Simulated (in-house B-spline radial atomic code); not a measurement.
# N⁴⁺: excited configurations

Aim: the energies of several excited configurations of N⁴⁺ above a reference configuration, each from its own self-consistent run.

The numbers are computed with in-house B-spline radial atomic code version 1 (scalar-relativistic (spin-free one-electron X2C) r2SCAN0, spin-polarised, spherical density, exact exchange averaged over the configuration, Fermi nucleus, basis-set limit), except any that are marked as measured or tabulated.

## Step 1: What is computed

```
element       : nitrogen (Z = 7)
charge        : +4
electrons     : 3
configuration : [He] 2s1
Hamiltonian   : scalar-relativistic (X2C)
nucleus       : Fermi, rms radius 2.558 fm
```

The outer shells:

[He] 2s1
```
[He] core
2s [↑ ]
```

Where spins are not typed, each open shell is filled with up spins first.

## Step 2: The base configuration

Input settings:

```ini
Z = 7
electrons = 3.0
configuration = [He] 2s1
hamiltonian = x2c
method = r2scan0
spin_polarised = True
nucleus = fermi
rms_radius = 2.5582
mass_number = 14
atomic_mass = 14.00307400425
speed_of_light = 137.035999084
exact_exchange = averaged over the configuration
```

Launch:

```console
> python run_scf.py task.json out
```

The settings of every run stand in task.json; they run in order.

Main fields of the result record, rounded:

```text
{
  "status": "converged",
  "scf [iteration, energy, orbital gradient]": [
    [1, -48.403338858, 0.0208],
    [2, -48.4043550993, 0.000562],
    [3, -48.4043562356, 0.000296],
    [4, -48.4043565512, 0.000162],
    [5, -48.4043566732, 1.55e-05],
    [6, -48.4043566738, 6.81e-07],
    [7, -48.4043566738, 3.91e-08]
  ],
  "energy [hartree]": {"total": -48.4043566738, "kinetic": 48.4101368284, "nuclear": -103.199044341, "coulomb": 11.1131168628, "exact_exchange": -1.1697498426, "xc": -3.55881618105},
  "orbitals [hartree, bohr; first row names the columns]": [
    ["name", "occ", "eps", "<r>", "<r^2>", "<1/r>", "r_max"],
    ["1s up", 1.0, -18.169937, 0.22695, 0.069445, 6.6976, 0.14776],
    ["1s down", 1.0, -18.111015, 0.22753, 0.069718, 6.6798, 0.14813],
    ["2s up", 1.0, -3.3830499, 1.0493, 1.2844, 1.3811, 0.89317]
  ],
  "sum_r [bohr^k]": {"-1": 14.75853, "1": 1.503822, "2": 1.423517}
}
```

It took 0.34 s on 1 thread, shared host.

Meta-GGA runs start from a PBE run whose iterations are not counted.

## Step 3: Configuration [He] 3p1

Settings: those of step 2 with these lines changed.

```diff
@@ -2,3 +2,3 @@
 electrons = 3.0
-configuration = [He] 2s1
+configuration = [He] 3p1
 hamiltonian = x2c
```

Main fields:

```text
{
  "status": "converged",
  "scf [iteration, energy, orbital gradient]": [
    [1, -46.2331398298, 0.0146],
    [2, -46.2339026625, 0.000605],
    [3, -46.2339115266, 0.000329],
    [4, -46.2339140349, 0.000179],
    [5, -46.2339150412, 2.45e-05],
    [6, -46.23391505, 1.57e-06],
    [7, -46.23391505, 6.73e-08]
  ],
  "energy [hartree]": {"total": -46.23391505, "kinetic": 46.2361288547, "nuclear": -97.6862689423, "coulomb": 9.57660688444, "exact_exchange": -1.04189351988, "xc": -3.31848832691},
  "orbitals [hartree, bohr; first row names the columns]": [
    ["name", "occ", "eps", "<r>"],
    ["1s up", 1.0, -18.752697, 0.22702],
    ["1s down", 1.0, -18.734898, 0.22667],
    ["3p up", 1.0, -1.3348286, 2.4291]
  ],
  "sum_r [bohr^k]": {"-1": 13.9704, "1": 2.882768, "2": 6.932381},
  "energy_minus_base [hartree]": 2.17044162
}
```

Wall time 0.23 s (1 thread, shared host).

energy_minus_base is the energy less that of the reference run.

## Step 4: Configuration [He] 3s1

Settings: those of step 3 with these lines changed.

```diff
@@ -2,3 +2,3 @@
 electrons = 3.0
-configuration = [He] 3p1
+configuration = [He] 3s1
 hamiltonian = x2c
```

Main fields:

```text
{
  "status": "converged",
  "scf [iteration, energy, orbital gradient]": [
    [1, -46.3347428845, 0.0202],
    [2, -46.3358754842, 0.00547],
    [3, -46.3358723574, 0.00264],
    [4, -46.3358737467, 0.00131],
    [5, -46.3358751455, 8.21e-05],
    [6, -46.3358751738, 3.27e-05],
    [7, -46.335875174, 2.58e-07]
  ],
  "energy [hartree]": {"total": -46.335875174, "kinetic": 46.3466170783, "nuclear": -97.8403764051, "coulomb": 9.57441974446, "exact_exchange": -1.09008363256, "xc": -3.32645195914},
  "orbitals [hartree, bohr; first row names the columns]": [
    ["name", "occ", "eps", "<r>"],
    ["1s up", 1.0, -18.774265, 0.22668],
    ["1s down", 1.0, -18.757188, 0.22676],
    ["3s up", 1.0, -1.4401774, 2.4601]
  ],
  "sum_r [bohr^k]": {"-1": 13.99259, "1": 2.913584, "2": 7.00281},
  "energy_minus_base [hartree]": 2.0684815
}
```

Run time: 0.15 s. Hardware: 1 thread, shared host.

## Step 5: Run with [He] 3d1

Settings: those of step 4 with these lines changed.

```diff
@@ -2,3 +2,3 @@
 electrons = 3.0
-configuration = [He] 3s1
+configuration = [He] 3d1
 hamiltonian = x2c
```

Main fields:

```text
{
  "status": "converged",
  "scf [iteration, energy, orbital gradient]": [
    [1, -46.1770902155, 0.0169],
    [2, -46.1782579924, 0.000404],
    [3, -46.1782587381, 0.000211],
    [4, -46.1782589355, 0.00011],
    [5, -46.1782590067, 5.3e-06],
    [6, -46.1782590068, 1.45e-07]
  ],
  "energy [hartree]": {"total": -46.1782590068, "kinetic": 46.1773928214, "nuclear": -97.5828432257, "coulomb": 9.56871717947, "exact_exchange": -1.03871673314, "xc": -3.30280904877},
  "orbitals [hartree, bohr; first row names the columns]": [
    ["name", "occ", "eps", "<r>"],
    ["1s up", 1.0, -18.749339, 0.22653],
    ["1s down", 1.0, -18.749426, 0.22653],
    ["3d up", 1.0, -1.2555933, 2.1194]
  ],
  "sum_r [bohr^k]": {"-1": 13.95565, "1": 2.572489, "2": 5.268204},
  "energy_minus_base [hartree]": 2.22609767
}
```

It took 0.21 s on 1 thread, shared host.

## Step 6: Configuration [He] 2p1

Settings: those of step 5 with these lines changed.

```diff
@@ -2,3 +2,3 @@
 electrons = 3.0
-configuration = [He] 3d1
+configuration = [He] 2p1
 hamiltonian = x2c
```

Main fields:

```text
{
  "status": "converged",
  "scf [iteration, energy, orbital gradient]": [
    [1, -47.9982848775, 0.0144],
    [2, -47.9989213252, 0.000564],
    [3, -47.9989222379, 0.000296],
    [4, -47.9989224888, 0.000155],
    [5, -47.9989225839, 8.8e-06],
    [6, -47.9989225842, 1.99e-07]
  ],
  "energy [hartree]": {"total": -47.9989225842, "kinetic": 47.9926556529, "nuclear": -102.626804155, "coulomb": 11.2036321769, "exact_exchange": -1.05008288358, "xc": -3.5183233751},
  "orbitals [hartree, bohr; first row names the columns]": [
    ["name", "occ", "eps", "<r>"],
    ["1s up", 1.0, -18.080501, 0.22816],
    ["1s down", 1.0, -18.029061, 0.22708],
    ["2p up", 1.0, -2.9427336, 0.96532]
  ],
  "sum_r [bohr^k]": {"-1": 14.67613, "1": 1.420562, "2": 1.26618},
  "energy_minus_base [hartree]": 0.40543409
}
```

Run time: 0.2 s. Hardware: 1 thread, shared host.

## Step 7: Energies above the reference

| net move | configuration | 2|M_S|+1 | energy above the reference (eV) | largest <r> (bohr) |
| --- | --- | --- | --- | --- |
| 2s → 2p | [He] 2p1 | 2 | 11.032 | 0.965 |
| 2s → 3s | [He] 3s1 | 2 | 56.286 | 2.46 |
| 2s → 3p | [He] 3p1 | 2 | 59.061 | 2.43 |
| 2s → 3d | [He] 3d1 | 2 | 60.575 | 2.12 |

What this shows: At the bottom stands 2s → 2p (11.032 eV), at the top 2s → 3d (60.575 eV). These are spherical averages at the typed spins, not spectroscopic levels.
